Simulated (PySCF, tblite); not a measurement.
# C₅H₁₁GaOSi: geometry, infrared bands and NMR shifts

Wanted: the infrared bands and NMR shifts of C₅H₁₁GaOSi (`C=[C]([GaH][O][SiH3])C1CC1`), by calculation.

The runs use tblite 0.8.0 and PySCF 2.14.0, with density-fitted response routines of our own; the level of theory stands in each step. All values are computed, except where a source is named. Atoms count from 0, in the outputs and in this text.

**1. The starting structure**

19 atoms, charge 0, multiplicity 1; geometry from: force field or distance geometry start.

Bonds of the start (Å): C0–C1 1.34, C1–Ga2 2.19, Ga2–O3 1.74, O3–Si4 1.74, C1–C5 1.46, C5–C6 1.51, C6–C7 1.50, C7–C5 1.51, C0–H8 1.08, C0–H9 1.07, Ga2–H10 1.40, Si4–H11 1.48, Si4–H12 1.45, Si4–H13 1.45, C5–H14 1.12, C6–H15 1.11, C6–H16 1.12, C7–H17 1.11, C7–H18 1.12.

**2. Geometry optimisation with GFN2-xTB**

What the job is given:

```
{"job": {"kind": "relax", "xc": "GFN2-xTB", "basis": "xTB"}, "charge": 0, "multiplicity": 1}
C     -0.062200    -1.332600    -1.250300
C     -0.434100    -0.219500    -0.603000
Ga     1.002200     0.438800     0.913600
O      2.587400     0.886900     0.360200
Si     4.019400     0.450600     1.239900
C     -1.697000     0.460800    -0.893000
C     -2.992500    -0.306600    -0.883500
C     -2.639100     0.566700     0.285100
H     -0.695700    -1.759400    -2.020800
H      0.872500    -1.784900    -0.973100
H      0.714600     0.044600     2.223700
H      4.713000    -0.571900     0.417600
H      4.839000     1.636500     1.396400
H      3.743400    -0.075300     2.558800
H     -1.712900     1.310500    -1.622400
H     -2.916200    -1.388100    -0.659500
H     -3.814800     0.069200    -1.545900
H     -2.432000    -0.000700     1.220300
H     -3.105000     1.583800     0.375900
```

Started as:

```console
> OMP_NUM_THREADS=1 python probes_run.py task.json out
```

One launch serves the whole session: the jobs run in the order shown.

Output:

```text
step      E/eV     max force
  0    -633.52141    3.878
  1    -633.98778    1.939
  2    -634.18789    1.069
  3    -634.24088    0.710
  4    -634.27772    0.457
  5    -634.30311    0.425
  6    -634.33196    0.439
  7    -634.35273    0.311
  8    -634.36463    0.236
  9    -634.37124    0.183
 10    -634.37841    0.224
 11    -634.38649    0.221
 12    -634.39569    0.237
 13    -634.40446    0.225
 14    -634.41183    0.214
 15    -634.41911    0.216
 16    -634.42763    0.228
 17    -634.43706    0.280
 18    -634.44749    0.296
 19    -634.45979    0.274
 20    -634.47534    0.420
 21    -634.49485    0.478
 22    -634.51565    0.378
 23    -634.53249    0.301
 24    -634.54578    0.273
 25    -634.56175    0.476
 26    -634.58240    0.583
 27    -634.59788    0.489
 28    -634.61225    0.338
 29    -634.62302    0.168
 30    -634.62812    0.126
 31    -634.63447    0.189
 32    -634.64354    0.231
 33    -634.65079    0.180
 34    -634.65486    0.122
 35    -634.65746    0.113
 36    -634.65973    0.103
 37    -634.66238    0.120
 38    -634.66538    0.115
 39    -634.66802    0.098
 40    -634.67025    0.104
 41    -634.67247    0.110
 42    -634.67496    0.129
 43    -634.67726    0.104
 44    -634.67903    0.075
 45    -634.68006    0.080
 46    -634.68119    0.088
 47    -634.68262    0.100
 48    -634.68399    0.103
 49    -634.68494    0.076
 50    -634.68565    0.058
 51    -634.68643    0.075
 52    -634.68739    0.074
 53    -634.68853    0.098
 54    -634.68980    0.110
 55    -634.69110    0.104
 56    -634.69227    0.074
 57    -634.69321    0.070
 58    -634.69401    0.074
 59    -634.69492    0.096
 60    -634.69616    0.112
 61    -634.69760    0.107
 62    -634.69887    0.084
 63    -634.69987    0.071
 64    -634.70077    0.078
 65    -634.70174    0.091
 66    -634.70290    0.093
 67    -634.70414    0.080
 68    -634.70530    0.077
 69    -634.70637    0.075
 70    -634.70752    0.086
 71    -634.70886    0.087
 72    -634.71012    0.075
 73    -634.71102    0.059
 74    -634.71168    0.061
 75    -634.71249    0.074
 76    -634.71383    0.096
 77    -634.71590    0.129
 78    -634.71835    0.129
 79    -634.72044    0.102
 80    -634.72166    0.120
 81    -634.72302    0.110
 82    -634.72426    0.099
 83    -634.72800    0.194
 84    -634.72987    0.216
 85    -634.73359    0.183
 86    -634.73626    0.093
 87    -634.73769    0.072
 88    -634.73849    0.076
 89    -634.73923    0.071
 90    -634.73990    0.056
 91    -634.74032    0.075
 92    -634.74083    0.054
 93    -634.74116    0.039
 94    -634.74157    0.035
 95    -634.74186    0.038
 96    -634.74222    0.045
 97    -634.74249    0.042
 98    -634.74277    0.046
 99    -634.74305    0.047
100    -634.74342    0.044
101    -634.74389    0.054
102    -634.74445    0.059
103    -634.74497    0.039
104    -634.74539    0.040
105    -634.74569    0.036
106    -634.74590    0.034
107    -634.74608    0.036
108    -634.74629    0.045
109    -634.74654    0.042
110    -634.74680    0.042
111    -634.74700    0.032
112    -634.74712    0.021
113    -634.74721    0.023
114    -634.74731    0.028
115    -634.74744    0.027
116    -634.74760    0.031
117    -634.74776    0.035
118    -634.74792    0.030
119    -634.74810    0.041
120    -634.74828    0.038
121    -634.74844    0.026
122    -634.74860    0.032
123    -634.74880    0.047
124    -634.74908    0.051
125    -634.74937    0.035
126    -634.74960    0.033
127    -634.74978    0.032
128    -634.75001    0.048
129    -634.75035    0.060
130    -634.75081    0.055
131    -634.75137    0.065
132    -634.75201    0.085
133    -634.75273    0.084
134    -634.75347    0.065
135    -634.75408    0.058
136    -634.75449    0.041
137    -634.75480    0.045
138    -634.75513    0.056
139    -634.75553    0.065
140    -634.75603    0.108
141    -634.75671    0.130
142    -634.75759    0.123
143    -634.75849    0.072
144    -634.75902    0.053
145    -634.75938    0.044
146    -634.75974    0.076
147    -634.76029    0.068
148    -634.76152    0.085
149    -634.76255    0.105
150    -634.76393    0.124
151    -634.76525    0.119
152    -634.76607    0.113
153    -634.76716    0.072
154    -634.76788    0.067
155    -634.76893    0.082
156    -634.76979    0.096
157    -634.77077    0.091
158    -634.77155    0.109
159    -634.77216    0.081
160    -634.77241    0.131
161    -634.77290    0.084
162    -634.77331    0.057
163    -634.77374    0.039
164    -634.77474    0.051
165    -634.77551    0.055
166    -634.77648    0.064
167    -634.77645    0.117
168    -634.77742    0.060
169    -634.77791    0.046
170    -634.77843    0.056
171    -634.77927    0.084
172    -634.77996    0.069
173    -634.78104    0.069
174    -634.78206    0.063
175    -634.78284    0.070
176    -634.78317    0.094
177    -634.78412    0.097
178    -634.78509    0.091
179    -634.78628    0.100
180    -634.78734    0.094
181    -634.78880    0.147
182    -634.78779    0.201
183    -634.79119    0.162
184    -634.79248    0.100
185    -634.79427    0.107
186    -634.79692    0.209
187    -634.79273    0.285
188    -634.80145    0.136
189    -634.80271    0.145
190    -634.80486    0.083
191    -634.80887    0.129
192    -634.81442    0.178
193    -634.81450    0.363
194    -634.81785    0.303
195    -634.82204    0.211
196    -634.82531    0.169
197    -634.82849    0.232
198    -634.83408    0.244
199    -634.83690    0.278
200    -634.83953    0.134
201    -634.84166    0.198
202    -634.84215    0.315
203    -634.84678    0.143
204    -634.84816    0.083
205    -634.85007    0.101
206    -634.85190    0.109
207    -634.85306    0.090
208    -634.85409    0.075
209    -634.85501    0.076
210    -634.85582    0.057
211    -634.85647    0.095
212    -634.85714    0.075
213    -634.85779    0.060
214    -634.85844    0.065
215    -634.85887    0.058
216    -634.85938    0.062
217    -634.85986    0.060
218    -634.86040    0.053
219    -634.86106    0.058
220    -634.86185    0.080
221    -634.86281    0.098
222    -634.86415    0.107
223    -634.86605    0.111
224    -634.86839    0.123
225    -634.87092    0.117
226    -634.87285    0.163
227    -634.87523    0.215
228    -634.87801    0.191
229    -634.88305    0.179
230    -634.88471    0.108
231    -634.88792    0.105
232    -634.89141    0.228
233    -634.89146    0.259
234    -634.89579    0.152
235    -634.89879    0.122
236    -634.90334    0.143
237    -634.90918    0.151
238    -634.91345    0.187
239    -634.91728    0.154
240    -634.92078    0.175
241    -634.92429    0.133
242    -634.92699    0.128
243    -634.92915    0.195
244    -634.92920    0.260
245    -634.93152    0.161
246    -634.93271    0.067
247    -634.93342    0.044
248    -634.93390    0.063
249    -634.93420    0.044
250    -634.93455    0.040
251    -634.93479    0.046
252    -634.93496    0.041
253    -634.93510    0.028
254    -634.93524    0.027
255    -634.93539    0.038
256    -634.93554    0.045
257    -634.93567    0.036
258    -634.93577    0.018
259    -634.93585    0.016
260    -634.93590    0.018
261    -634.93593    0.019
262    -634.93595    0.009
```

Run time: 3.7 s. Hardware: 1 thread of Arm Neoverse N1, shared host.

The steps of the relaxation: (not every step is listed)

| step | energy from step 0 (eV) | largest force (eV/Å) |
| --- | --- | --- |
| 0 | 0.0000 | 3.8780 |
| 1 | -0.4664 | 1.9390 |
| 2 | -0.6665 | 1.0695 |
| 3 | -0.7195 | 0.7097 |
| 4 | -0.7563 | 0.4572 |
| 5 | -0.7817 | 0.4251 |
| 6 | -0.8106 | 0.4392 |
| 7 | -0.8313 | 0.3105 |
| 8 | -0.8432 | 0.2361 |
| 32 | -1.1221 | 0.2309 |
| 56 | -1.1709 | 0.0737 |
| 80 | -1.2003 | 0.1196 |
| 104 | -1.2240 | 0.0405 |
| 128 | -1.2286 | 0.0479 |
| 152 | -1.2447 | 0.1126 |
| 176 | -1.2618 | 0.0936 |
| 200 | -1.3181 | 0.1336 |
| 224 | -1.3470 | 0.1229 |
| 248 | -1.4125 | 0.0632 |
| 257 | -1.4143 | 0.0363 |
| 258 | -1.4144 | 0.0181 |
| 259 | -1.4144 | 0.0158 |
| 260 | -1.4145 | 0.0178 |
| 261 | -1.4145 | 0.0192 |
| 262 | -1.4145 | 0.0094 |

Distances of close pairs at the start and the end, largest changes first:

| bond | before (Å) | after (Å) | change (Å) |
| --- | --- | --- | --- |
| Ga2–H10 | 1.398 | 1.573 | +0.175 |
| C1–Ga2 | 2.190 | 2.032 | -0.158 |
| O3–Si4 | 1.736 | 1.628 | -0.109 |
| C7–H18 | 1.122 | 1.079 | -0.043 |
| C6–H16 | 1.121 | 1.079 | -0.041 |
| C5–H14 | 1.120 | 1.086 | -0.034 |
| C7–H17 | 1.113 | 1.087 | -0.026 |
| C6–H15 | 1.107 | 1.087 | -0.020 |

The final coordinates are the input of the step that follows.

**3. Harmonic vibrations with GFN2-xTB**

What the job is given:

```
{"job": {"kind": "ir", "xc": "GFN2-xTB", "basis": "xTB"}, "charge": 0, "multiplicity": 1}
C      0.427977    -0.520069    -1.828592
C     -0.384884    -0.191793    -0.831438
Ga     0.437460     0.231936     0.977602
O      2.175323     0.132273     1.158197
Si     3.797382     0.009489     1.211045
C     -1.851770    -0.114787    -0.948613
C     -2.676412    -0.508410     0.246465
C     -2.570266     0.927433    -0.135467
H      0.075750    -0.762429    -2.822771
H      1.499684    -0.557955    -1.674948
H     -0.254589     0.655123     2.325499
H      4.205581    -0.962073     0.189578
H      4.338645     1.341191     0.923163
H      4.151456    -0.449674     2.556066
H     -2.248194    -0.346965    -1.932270
H     -2.136864    -0.842223     1.129091
H     -3.609945    -1.024274     0.081101
H     -1.957686     1.575326     0.486085
H     -3.428452     1.417132    -0.569855
```

Output:

```text
mode    cm-1     km/mol
  1     -14.0      0.01
  2      27.7      0.00
  3      48.6      0.28
  4     107.2      0.04
  5     120.7      6.06
  6     122.4      5.96
  7     146.7      8.28
  8     220.0      4.45
  9     266.1     10.64
 10     318.7     48.81
 11     336.0     26.20
 12     391.0     14.04
 13     456.1     27.96
 14     488.7      2.62
 15     586.5    239.71
 16     613.4     51.85
 17     616.7     65.62
 18     700.6      1.20
 19     770.8    208.68
 20     777.7    213.15
 21     792.7     14.81
 22     816.6    514.86
 23     847.3      2.31
 24     863.8      5.47
 25     891.7     28.78
 26     935.2    447.90
 27     954.1      3.12
 28    1005.6      2.36
 29    1011.1     18.68
 30    1056.3      1.09
 31    1063.9      6.21
 32    1079.4      0.01
 33    1142.9      0.33
 34    1180.5     27.35
 35    1232.6      2.11
 36    1341.1      5.34
 37    1397.0      1.98
 38    1415.4      1.41
 39    1469.5      3.11
 40    1561.1    597.13
 41    1650.8      4.08
 42    2196.6    375.12
 43    2214.3    369.19
 44    2233.1    147.26
 45    2988.5     13.99
 46    2992.4     18.81
 47    3010.8     66.64
 48    3022.7     17.80
 49    3047.4     70.14
 50    3089.5     13.54
 51    3099.3     52.38
```

Run time: 1.3 s. Hardware: 1 thread of Arm Neoverse N1, shared host.

The strongest bands and the atoms that carry them (share of the mass-weighted mode):

| cm⁻¹ | km/mol | atoms |
| --- | --- | --- |
| 586 | 239.7 | H10 96 % |
| 771 | 208.7 | H13 49 %, H12 43 % |
| 778 | 213.2 | H11 61 %, H12 21 %, H13 13 % |
| 817 | 514.9 | H11 30 %, H13 28 %, H12 27 %, Si4 13 % |
| 935 | 447.9 | O3 75 %, Si4 19 % |
| 1561 | 597.1 | H10 95 % |
| 2197 | 375.1 | H11 84 % |
| 2214 | 369.2 | H12 70 %, H13 22 % |

**4. NMR shieldings: PBE0/pcSseg-1**

The job, as its differences from that of step 3:

```diff
@@ -1,2 +1,2 @@
-{"job": {"kind": "ir", "xc": "GFN2-xTB", "basis": "xTB"}, "charge": 0, "multiplicity": 1}
+{"job": {"kind": "nmr", "xc": "PBE0", "basis": "pcSseg-1"}, "charge": 0, "multiplicity": 1}
 C      0.427977    -0.520069    -1.828592
```

With the program's defaults for keys left out, this is: GIAO PBE0/pcSseg-1 NMR shielding, non-relativistic, gas phase.

Output:

```text
coarse grid: 72104 points
cycle   1  E = -2485.5574045773  dE =  4.125e-01  |g| = 1.304e+00  |ddm| = 4.134e+00
cycle   2  E = -2484.9841020833  dE =  5.733e-01  |g| = 2.146e+00  |ddm| = 2.157e+00
cycle   3  E = -2485.7477409875  dE = -7.636e-01  |g| = 3.911e-01  |ddm| = 1.690e+00
cycle   4  E = -2485.7748870596  dE = -2.715e-02  |g| = 1.064e-01  |ddm| = 3.232e-01
cycle   5  E = -2485.7762216378  dE = -1.335e-03  |g| = 2.803e-02  |ddm| = 9.109e-02
cycle   6  E = -2485.7763712122  dE = -1.496e-04  |g| = 1.091e-02  |ddm| = 3.093e-02
cycle   7  E = -2485.7763986037  dE = -2.739e-05  |g| = 3.318e-03  |ddm| = 1.187e-02
cycle   8  E = -2485.7764011390  dE = -2.535e-06  |g| = 7.862e-04  |ddm| = 3.675e-03
final grid: 151560 points
cycle   9  E = -2485.7764175775  dE =  1.148e-07  |g| = 1.118e-03  |ddm| = 2.584e-03
cycle  10  E = -2485.7764171198  dE =  4.577e-07  |g| = 1.732e-03  |ddm| = 2.580e-03
cycle  11  E = -2485.7764178877  dE = -7.679e-07  |g| = 2.162e-04  |ddm| = 1.656e-03
cycle  12  E = -2485.7764178991  dE = -1.145e-08  |g| = 1.628e-05  |ddm| = 1.699e-04
cycle  13  E = -2485.7764178992  dE = -6.457e-11  |g| = 5.537e-06  |ddm| = 2.261e-05
converged SCF energy = -2485.7764178992

GIAO shielding tensors (ppm)
atom      isotropic    diamagn.    paramagn.     s11        s22        s33       span
  0 C       57.175     254.664    -197.489    -56.442     75.434    152.535    208.977
  1 C       13.987     262.526    -248.539    -83.975     -2.509    128.445    212.420
  2 Ga    1398.722    2641.177   -1242.455   1279.305   1297.927   1618.934    339.629
  3 O      270.543     405.483    -134.941    190.104    207.319    414.205    224.101
  4 Si     388.368     880.353    -491.985    344.005    350.892    470.208    126.203
  5 C      162.857     246.945     -84.088    125.434    142.268    220.870     95.435
  6 C      174.690     254.801     -80.111    139.677    176.770    207.623     67.946
  7 C      174.803     254.810     -80.007    140.049    176.640    207.718     67.669
  8 H       25.496      31.603      -6.107     22.339     24.617     29.532      7.193
  9 H       25.940      33.339      -7.399     22.940     23.856     31.024      8.084
 10 H       25.861      28.332      -2.471     18.553     22.768     36.262     17.709
 11 H       26.263      29.634      -3.371     22.449     25.044     31.295      8.845
 12 H       26.342      28.926      -2.584     22.826     24.559     31.641      8.815
 13 H       26.297      28.260      -1.963     22.645     24.582     31.665      9.020
 14 H       30.110      32.229      -2.119     23.553     27.886     38.892     15.338
 15 H       31.158      31.748      -0.590     24.464     30.552     38.457     13.992
 16 H       30.578      30.198       0.380     24.692     26.292     40.749     16.057
 17 H       31.124      31.742      -0.619     24.419     30.499     38.454     14.035
 18 H       30.582      30.205       0.377     24.698     26.295     40.752     16.054
```


The references, computed at this level on geometries of the same kind, shield at (ppm): 1H TMS 31.72, 13C TMS 186.9, 29Si TMS 349.2, 17O H2O 336.1. Their shielding less the atom's gives the shift. The references are single molecules in the gas phase, so shifts against H2O, NH3, PH3, H3PO4 or CFCl3 are not on the usual liquid scales and can be off by tens of ppm. Atoms listed in one row are averaged.

| atoms | environment | σ (ppm) | δ (ppm) |
| --- | --- | --- | --- |
| C1 | fully substituted alkene carbon | 14.0 | 172.9 |
| C0 | terminal =CH2 carbon | 57.2 | 129.7 |
| C5 | three-membered-ring carbon | 162.9 | 24.1 |
| C6, C7 | three-membered-ring carbon | 174.7 | 12.2 |
| H8 | hydrogen on a terminal =CH2 carbon | 25.50 | 6.22 |
| H10 | hydrogen on a Ga bonded to C, O | 25.86 | 5.86 |
| H9 | hydrogen on a terminal =CH2 carbon | 25.94 | 5.78 |
| H11, H12, H13 | hydrogen on a silicon bonded to O | 26.30 | 5.42 |
| H14 | hydrogen on a three-membered-ring carbon | 30.11 | 1.61 |
| H16, H18 | hydrogen on a three-membered-ring carbon | 30.58 | 1.14 |
| H15, H17 | hydrogen on a three-membered-ring carbon | 31.14 | 0.58 |
| Ga2 | Ga bonded to C, O, H | 1399 | – |
| O3 | oxygen bonded to Ga, Si | 270.5 | 65.5 |
| Si4 | silicon bonded to O, 3 H | 388.4 | -39.2 |

Charges from the same density, by scheme (e):

| atoms | Mulliken | IAO | Hirshfeld | ESP fit |
| --- | --- | --- | --- | --- |
| C0 | -0.09 | -0.30 | -0.11 | -0.43 |
| C1 | -0.54 | -0.23 | -0.10 | -0.22 |
| Ga2 | 0.89 | 0.75 | 0.51 | 0.93 |
| O3 | -0.85 | -0.84 | -0.37 | -0.65 |
| Si4 | 0.74 | 0.89 | 0.37 | 0.61 |
| C5 | -0.21 | -0.13 | -0.05 | -0.06 |
| C6, C7 | -0.20 | -0.28 | -0.09 | -0.28 |

Mayer bond orders: C0–C1 1.97, C1–Ga2 0.72, Ga2–O3 0.75, O3–Si4 0.98, C1–C5 1.01, C5–C6 0.94, C6–C7 0.97, C7–C5 0.94.

Ring of atoms C5, C6, C7: NICS(0) -42.7, NICS(1) -8.0, NICS(1)zz -25.7 ppm (means of both faces).

In rings of three or four atoms NICS is ruled by the nearby σ bonds, so it says little on aromaticity.

The fields below are evaluated on a grid from the run's orbitals.

Frontier orbitals at PBE0/pcSseg-1, with the share of their density that lies nearest to each atom:

| orbital | energy (eV) | lies on |
| --- | --- | --- |
| HOMO | -7.16 | C0 32 %; C1 23 %; C5 12 % |
| LUMO | -1.24 | Ga2 40 %; C0 12 %; H10 11 % |

ELF in a plane through or near 10 of the atoms.

Ten even steps from ' ' (0.00) to '@' (1.00):
```
                                                        
                                                        
                            ....                        
                          ::@@@@%%                      
                    ::++::++@@@@@@                      
          ....      @@@@@@**@@@@**  --##::              
        ==@@@@**    @@@@@@--..==  ::@@@@@@              
        ##@@@@%%    ..##**++%%**--**@@@@%%              
        ++@@@@**....      ====::@@..**##::              
        ::..::  ++##**..::**%%**##..==::                
        ..--%%--%%##%%..::::##==::==**==..              
      ::**::::..%%::##::==**..    --%%%%--              
      ++@@@@**::**%%++..--::--    ::####--              
      ++%%%%++  ::--..--##@@@@::    ::--..              
        ==++::        ##@@@@@@**                        
                      @@@@@@@@**                        
                      ::**%%**..                        
                                                        
                                                        
                                                        
```
The map spans 14.5 Å across and 11.0 Å up, centred on the molecule. Atoms in the plane (x, y in Å): C0 (0.0, 2.0), C1 (0.6, 0.8), Ga2 (-0.6, -0.9), O3 (-2.4, -0.6), Si4 (-4.0, -0.3), C5 (2.0, 0.5), H8 (0.6, 2.9), H9 (-1.1, 2.1), H10 (-0.3, -2.4), H14 (2.6, 1.4).

On the surface of density 0.002 e/bohr³ the electrostatic potential runs from -0.62 V near O3 to 2.12 V near Ga2.

**5. What came out**

| quantity | value |
| --- | --- |
| strongest single infrared mode (GFN2-xTB) | 1561 cm⁻¹, 597 km/mol |
| zero-point energy (GFN2-xTB) | 83.9 kcal/mol |
| 13C shifts against TMS (PBE0/pcSseg-1, means over atoms taken as alike) | 172.9, 129.7, 24.1, 12.2 ppm |
| 1H shifts against TMS (PBE0/pcSseg-1, means over atoms taken as alike) | 6.22, 5.86, 5.78, 5.42, 1.61, 1.14, 0.58 ppm |
| 17O shifts against H2O (PBE0/pcSseg-1) | 65.5 ppm |
| 29Si shifts against TMS (PBE0/pcSseg-1) | -39.2 ppm |
| shieldings of Ga (PBE0/pcSseg-1) | Ga2 1398.7 ppm |
| surface potential, least and greatest | -0.62 V and 2.12 V |

What this shows: Over 262 steps the energy fell by 1.415 eV; of the close pairs, Ga2–H10 changed most, 1.398 to 1.573 Å. The lowest mode is slightly imaginary (14i cm⁻¹), a soft motion within the noise of the Hessian, so the minimum is not strictly shown. The strongest single mode, at 1561 cm⁻¹, moves mainly H10. Unscaled tight-binding wavenumbers are off by several per cent, some by more. Its intensities can rank the bands wrongly. At PBE0/pcSseg-1: The widest tensor belongs to Ga2: span 340 ppm, with a paramagnetic part of -1242 ppm. By nearest atom (PBE0/pcSseg-1), the HOMO sits on C0 32 %; C1 23 % and the LUMO on Ga2 40 %; C0 12 %. Spin-orbit coupling is left out, which matters for shieldings and couplings at and beside the heavy atoms.
